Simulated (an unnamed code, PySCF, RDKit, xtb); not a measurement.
# CH2AgSn+: a search for the lowest isomer, part 2 of 2

Only the formula CH2AgSn+ is given (charge +1). Aim: find the structure of lowest free energy at 400 K, then its properties.

xtb, the unnamed code and PySCF; isolated molecules.

## Step 12: Density, orbitals and dipole (PBE0/def2-TZVPD)

Contents of input.yaml:

```yaml
crystal:
  periodic: [false, false, false]
  atoms:
    - {symbol: C, position_ang: [0.517158, 0.175051, -0.347733]}
    - {symbol: Ag, position_ang: [-0.471289, 0.558821, 1.571980]}
    - {symbol: Sn, position_ang: [-0.246921, -1.778911, -0.451043]}
    - {symbol: H, position_ang: [0.110577, 0.967205, -0.998802]}
    - {symbol: H, position_ang: [1.582245, 0.345084, -0.116682]}
basis:
  gaussian: {orbitals: def2-TZVPD}
total_charge: 1
output: {forces: true, orbitals: {seedname: orbitals}}
hamiltonian: {xc: {name: PBE0}}
```

Started as:

```console
$ dft run input.yaml --threads 2 --pin off --max-ram 4350MiB --events-out events.jsonl --progress --plain --runs-dir runs
```

Standard output, cut to the lines that bear on the results:

```text
Warning: RAYON_NUM_THREADS=2 ignored (pool sized by the plan → 2); use --threads N
Functional definition: PBE0
  name "PBE0"
[...]
1150 factors; their error is unknown
[...]
mean field -10892.89228371 eV, -400.3064079586 hartree, gradient 1.5e-5 eV, S^2 0.000000; 0 other end points of the search recorded, 0 dependent functions left out
[...]
reference -10892.89231845 eV, -400.3064092353 hartree; 24, 24 occupied and 127, 127 virtual orbitals, 1150 factors
Total energy: -10892.89231845 eV, -400.3064092353 hartree
Atom 0 at     0.517158     0.175051    -0.347733 Å, force    -0.072809    -0.194981    -0.016042 eV/Å
Atom 1 at    -0.471289     0.558821     1.571980 Å, force     0.098141    -0.124673    -0.251658 eV/Å
Atom 2 at    -0.246921    -1.778911    -0.451043 Å, force     0.192138     0.613601     0.112197 eV/Å
Atom 3 at     0.110577     0.967205    -0.998802 Å, force     0.096084    -0.233557     0.200520 eV/Å
Atom 4 at     1.582245     0.345084    -0.116682 Å, force    -0.313553    -0.060390    -0.045017 eV/Å
Dipole moment:    -0.027883    -0.057378     0.006052 e Å
```

Run time: 4.2 s. Hardware: 2 threads of Arm Neoverse V1, shared host.

## Step 13: Frequencies after a tight-binding relaxation (GFN2-xTB)

Contents of start.xyz:

```xyz
5
c053
C      0.517158     0.175051    -0.347733
Ag    -0.471289     0.558821     1.571980
Sn    -0.246921    -1.778911    -0.451043
H      0.110577     0.967205    -0.998802
H      1.582245     0.345084    -0.116682
```

Started as:

```console
$ xtb start.xyz --gfn 2 --ohess tight --chrg 1
```

Standard output, cut to the lines that bear on the results:

```text
* xtb version 6.7.1
[...]
          :  # basis functions                  26          :
[...]
          :  # electrons                        20          :
[...]
          :  Hamiltonian                  GFN2-xTB          :
[...]
          :  net charge                          1          :
          :  unpaired electrons                  0          :
[...]
   *** convergence criteria satisfied after 17 iterations ***
[...]
   *** GEOMETRY OPTIMIZATION CONVERGED AFTER 8 ITERATIONS ***
[...]
   *** convergence criteria satisfied after 3 iterations ***
[...]
         ::                     SUMMARY                     ::
         :::::::::::::::::::::::::::::::::::::::::::::::::::::
         :: total energy              -8.717112539236 Eh    ::
         :: gradient norm              0.000137853174 Eh/a0 ::
         :: HOMO-LUMO gap              2.525096821514 eV    ::
         ::.................................................::
         :: SCC energy                -8.752343296708 Eh    ::
         :: -> isotropic ES            0.066695333995 Eh    ::
         :: -> anisotropic ES         -0.017222074314 Eh    ::
         :: -> anisotropic XC         -0.015367997731 Eh    ::
         :: -> dispersion             -0.002898507776 Eh    ::
         :: repulsion energy           0.035230757471 Eh    ::
         :: add. restraining           0.000000000000 Eh    ::
         :: total charge               1.000000000000 e     ::
         :::::::::::::::::::::::::::::::::::::::::::::::::::::
[...]
        10        2.0000           -0.5349017             -14.5554 (HOMO)
        11                         -0.4421059             -12.0303 (LUMO)
[...]
     #   Z          covCN         q      C6AA      α(0)
     1   6          3.522    -0.247    27.087     7.667
     2  47          0.831     0.346   249.141    32.828
     3  50          0.896     0.545   480.273    48.110
     4   1          0.922     0.178     1.216     1.724
     5   1          0.922     0.178     1.216     1.724
[...]
          | TOTAL ENERGY               -8.717112539229 Eh   |
          | TOTAL ENTHALPY             -8.689850770918 Eh   |
          | TOTAL FREE ENERGY          -8.727018458265 Eh   |
          | GRADIENT NORM               0.000137752870 Eh/α |
[...]
```

## Step 14: Electronic excitations (TD-B3LYP/def2-SVPD)

An in-house driver calls PySCF's response routines at TD-B3LYP/def2-SVPD; it has no typed input.

Standard output:

```text
coarse grid: 26360 points
cycle   1  E = -398.8028779249  dE = -3.385e+01  |g| = 2.691e+00  |ddm| = 1.068e+01
cycle   2  E = -377.3379694150  dE =  2.146e+01  |g| = 7.071e+00  |ddm| = 1.846e+01
cycle   3  E = -397.9851852425  dE = -2.065e+01  |g| = 2.375e+00  |ddm| = 1.736e+01
cycle   4  E = -400.3080678513  dE = -2.323e+00  |g| = 4.857e-01  |ddm| = 5.969e+00
cycle   5  E = -400.3914497515  dE = -8.338e-02  |g| = 1.590e-01  |ddm| = 1.232e+00
cycle   6  E = -400.3963426217  dE = -4.893e-03  |g| = 8.614e-02  |ddm| = 3.101e-01
cycle   7  E = -400.3974660919  dE = -1.123e-03  |g| = 4.819e-02  |ddm| = 1.357e-01
cycle   8  E = -400.3981215982  dE = -6.555e-04  |g| = 8.205e-03  |ddm| = 6.364e-02
cycle   9  E = -400.3981445628  dE = -2.296e-05  |g| = 9.820e-04  |ddm| = 1.199e-02
cycle  10  E = -400.3981448555  dE = -2.928e-07  |g| = 3.013e-04  |ddm| = 1.885e-03
final grid: 50440 points
cycle  11  E = -400.3981191193  dE = -7.929e-09  |g| = 5.030e-04  |ddm| = 2.274e-03
cycle  12  E = -400.3981188487  dE =  2.706e-07  |g| = 1.083e-03  |ddm| = 2.073e-03
cycle  13  E = -400.3981192028  dE = -3.541e-07  |g| = 9.416e-05  |ddm| = 1.301e-03
cycle  14  E = -400.3981192063  dE = -3.580e-09  |g| = 2.839e-05  |ddm| = 2.062e-04
cycle  15  E = -400.3981192065  dE = -1.967e-10  |g| = 3.470e-06  |ddm| = 3.663e-05
converged SCF energy = -400.3981192065

Static polarisability (au): isotropic 72.923, principal 51.732 66.841 100.195

Singlet excitations
state   eV       nm        f      main configurations
  1   2.6200    473.2   0.00508   H->L 1.00
  2   3.3898    365.8   0.01135   H-1->L 0.99
  3   3.6736    337.5   0.03083   H->L+1 0.65, H-1->L+1 0.22
  4   4.0726    304.4   0.05698   H->L+2 0.74, H-1->L+2 0.10, H-1->L+1 0.10
  5   4.2327    292.9   0.20297   H-1->L+1 0.60, H->L+1 0.17, H->L+2 0.10
  6   4.5496    272.5   0.06247   H-1->L+2 0.70, H->L+1 0.11
  7   5.3890    230.1   0.00493   H-2->L 0.98
  8   5.5152    224.8   0.00072   H-3->L 0.99

Triplet excitations (Tamm-Dancoff, eV): 2.2180 2.7132 2.8209
```

The roots found:

```
excited state  energy (eV)  strength
            1        2.620    0.0051
            2        3.390    0.0114
            3        3.674    0.0308
            4        4.073    0.0570
            5        4.233    0.2030
            6        4.550    0.0625
            7        5.389    0.0049
            8        5.515    0.0007
```

## Step 15: One electron fewer at the same geometry (PBE0/def2-TZVPD)

Edit input.yaml of step 12 so:

```diff
@@ -9,5 +9,9 @@
 basis:
-  gaussian: {orbitals: def2-TZVPD}
-total_charge: 1
-output: {forces: true, orbitals: {seedname: orbitals}}
-hamiltonian: {xc: {name: PBE0}}
+  gaussian:
+    orbitals: def2-TZVPD
+total_charge: 2
+magnetization:
+  spin_polarized: true
+  initial_magnetization: 1
+hamiltonian:
+  xc: pbe0
```

Started as:

```console
$ dft run input.yaml --threads 2 --pin off --max-ram 4350MiB --events-out events.jsonl --progress --plain --runs-dir runs
```

Standard output:

```text
Warning: RAYON_NUM_THREADS=2 ignored (pool sized by the plan → 2); use --threads N
Functional definition: PBE0
  name "PBE0"
  parameter a = 0.25
  parameter kappa = 0.804
  parameter beta = 0.06672455060314922
  exchange = (1 - a)*pbe_x(kappa = kappa, mu = beta*pi^2/3) + a*exact_x
  correlation = pbe_c(beta = beta)
1150 factors; their error is unknown
mean field evaluation 1: about -10837.3531 eV, gradient 9.8e1 eV
mean field evaluation 2: about -9924.6648 eV, gradient 3.3e2 eV
mean field evaluation 4: about -10857.3957 eV, gradient 7.2e1 eV
mean field evaluation 8: about -10879.0642 eV, gradient 1.9e0 eV
mean field evaluation 16: about -10879.2141 eV, gradient 4.7e-2 eV
mean field evaluation 32: about -10879.1913 eV, gradient 1.8e0 eV
mean field -10879.21415819 eV, -399.8037461173 hartree, gradient 2.7e-5 eV, S^2 0.761291; 2 other end points of the search recorded, 0 dependent functions left out
reference -10879.21418604 eV, -399.8037471406 hartree; 24, 23 occupied and 127, 128 virtual orbitals, 1150 factors
Total energy: -10879.21418604 eV, -399.8037471406 hartree
```

Run time: 7.8 s. Hardware: 2 threads of Arm Neoverse V1, shared host.

Difference from the parent: 13.68 eV.

## Step 16: One electron more at the same geometry (PBE0/def2-TZVPD)

Edit input.yaml of step 15 so:

```diff
@@ -9,9 +9,5 @@
 basis:
-  gaussian:
-    orbitals: def2-TZVPD
-total_charge: 2
-magnetization:
-  spin_polarized: true
-  initial_magnetization: 1
-hamiltonian:
-  xc: pbe0
+  gaussian: {orbitals: def2-TZVPD}
+magnetization: {spin_polarized: true, initial_magnetization: 1}
+scf: {lower_state_search: off}
+hamiltonian: {xc: pbe0}
```

Started as:

```console
$ dft run input.yaml --threads 2 --pin off --max-ram 4350MiB --events-out events.jsonl --progress --plain --runs-dir runs
```

Standard output, cut to the lines that bear on the results:

```text
Warning: RAYON_NUM_THREADS=2 ignored (pool sized by the plan → 2); use --threads N
Functional definition: PBE0
  name "PBE0"
[...]
1150 factors; their error is unknown
[...]
mean field -10898.79095077 eV, -400.5231799750 hartree, gradient 7.6e-6 eV, S^2 0.755633; 0 other end points of the search recorded, 0 dependent functions left out
reference -10898.79098496 eV, -400.5231812315 hartree; 25, 24 occupied and 126, 127 virtual orbitals, 1150 factors
Total energy: -10898.79098496 eV, -400.5231812315 hartree
Checks for a lower state left out: stability, starts, cluster_reference, orbital_swaps, neighbouring_geometries, increment
```

Run time: 3.9 s. Hardware: 2 threads of Arm Neoverse V1, shared host.

Parent less the species with the added electron: 5.90 eV.

## Step 17: The triplet at the same geometry (PBE0/def2-TZVPD)

Contents of input.yaml:

```yaml
basis:
  gaussian: {orbitals: def2-TZVPD}
crystal:
  periodic: [false, false, false]
  atoms:
    - symbol: C
      position_ang: [0.517158, 0.175051, -0.347733]
    - symbol: Ag
      position_ang: [-0.471289, 0.558821, 1.571980]
    - symbol: Sn
      position_ang: [-0.246921, -1.778911, -0.451043]
    - symbol: H
      position_ang: [0.110577, 0.967205, -0.998802]
    - symbol: H
      position_ang: [1.582245, 0.345084, -0.116682]
total_charge: 1
magnetization: {spin_polarized: true, initial_magnetization: 2}
hamiltonian: {xc: {name: PBE0}}
```

Started as:

```console
$ dft run input.yaml --threads 2 --pin off --max-ram 4350MiB --events-out events.jsonl --progress --plain --runs-dir runs
```

Standard output:

```text
Warning: RAYON_NUM_THREADS=2 ignored (pool sized by the plan → 2); use --threads N
Functional definition: PBE0
  name "PBE0"
  parameter a = 0.25
  parameter kappa = 0.804
  parameter beta = 0.06672455060314922
  exchange = (1 - a)*pbe_x(kappa = kappa, mu = beta*pi^2/3) + a*exact_x
  correlation = pbe_c(beta = beta)
1150 factors; their error is unknown
mean field evaluation 1: about -10859.6411 eV, gradient 7.8e1 eV
mean field evaluation 2: about -9920.1064 eV, gradient 3.1e2 eV
mean field evaluation 4: about -10874.2919 eV, gradient 5.9e1 eV
mean field evaluation 8: about -10890.5789 eV, gradient 6.1e-1 eV
mean field evaluation 16: about -10890.6988 eV, gradient 2.0e-2 eV
mean field evaluation 32: about -10859.6411 eV, gradient 7.8e1 eV
mean field evaluation 64: about -10890.6988 eV, gradient 1.6e-5 eV
mean field -10890.69882511 eV, -400.2257998418 hartree, gradient 1.6e-5 eV, S^2 2.009296; 7 other end points of the search recorded, 0 dependent functions left out
reference -10890.69886083 eV, -400.2258011546 hartree; 25, 23 occupied and 126, 128 virtual orbitals, 1150 factors
Total energy: -10890.69886083 eV, -400.2258011546 hartree
```

Wall time 18 s (2 threads of Arm Neoverse V1, shared host); peak memory 0.48 GiB.

It lies 2.19 eV above the singlet.

## Step 18: Stability of the closed-shell solution (PBE0/def2-SVP)

Contents of run.py:

```python
from pyscf import gto, dft

system = gto.M(
    atom='''
C    0.517158   0.175051  -0.347733
Ag  -0.471289   0.558821   1.571980
Sn  -0.246921  -1.778911  -0.451043
H    0.110577   0.967205  -0.998802
H    1.582245   0.345084  -0.116682
''',
    spin=0,
    ecp={'Ag': 'def2-svp', 'Sn': 'def2-svp'},
    max_memory=3100,
    basis='def2-svp',
    charge=1,
    verbose=3,
)

mf = dft.RKS(system, xc='pbe0')
mf = mf.density_fit(auxbasis='def2-universal-jkfit')
mf.grids.level = 3
mf.max_cycle = 100
mf.kernel()
if not mf.converged:
    mf = mf.newton().run(mf.mo_coeff, mf.mo_occ)

e_final = mf.e_tot
print('Final energy', e_final)
mo_i, mo_e, stable_i, stable_e = mf.stability(internal=True, external=True, return_status=True)
print('stable: internal', stable_i, 'external', stable_e)
```

Started as:

```console
$ OMP_NUM_THREADS=2 python run.py
```

Standard output:

```text
converged SCF energy = -400.219219444326
Final energy -400.2192194443258
<class 'pyscf.df.df_jk.DFRKS'> wavefunction is stable in the internal stability analysis
<class 'pyscf.df.df_jk.DFRKS'> wavefunction is stable in the real -> complex stability analysis
<class 'pyscf.df.df_jk.DFRKS'> wavefunction is stable in the RHF/RKS -> UHF/UKS stability analysis
stable: internal True external True
```

## Step 19: Outcome

The summary covers parts 1 to 2.

```
                                                        quantity                                                                              value
                                          lowest structure found                                                     [CH2]1[Ag][Sn]1 ‡, singlet, Cs
                                                          funnel  15 starts, 5 minima at GFN2-xTB, 6 screening runs, 1 rescued, 3 relaxed, 1 ranked
harmonic wavenumbers, lowest and highest (B3LYP-D3(BJ)/def2-SVP)                                                                   73 and 3150 cm⁻¹
                             rotational constants, same geometry                                                      0.4845, 0.03095, 0.02926 cm⁻¹
                                   HOMO energy (PBE0/def2-TZVPD)                                                                          -11.77 eV
                                   LUMO energy (PBE0/def2-TZVPD)                                                                           -7.67 eV
                                 HOMO–LUMO gap (PBE0/def2-TZVPD)                                                                            4.10 eV
                          lowest excitation (TD-B3LYP/def2-SVPD)                                                                2.62 eV (f = 0.005)
                    strongest of the states computed, same level                                                                4.23 eV (f = 0.203)
             lowest triplet excitation, same level, Tamm-Dancoff                                                                            2.22 eV
                                      vertical ionisation energy                                                                           13.68 eV
                  vertical recombination energy (electron added)                                                                            5.90 eV
                                   vertical triplet less singlet                                                                           +2.19 eV
```

In words: The lowest structure found is `[CH2]1[Ag][Sn]1` ‡. Only this structure reached the final ranking, so no rival was compared at the last level. Spin-orbit coupling, which matters for elements this heavy, is left out. Lowest found is not proven lowest: the search is finite, and each finalist counts with one conformer.

‡ marks the bonded skeleton alone, with all bonds drawn single: no Lewis structure was assigned that passes a check against the bond lengths.
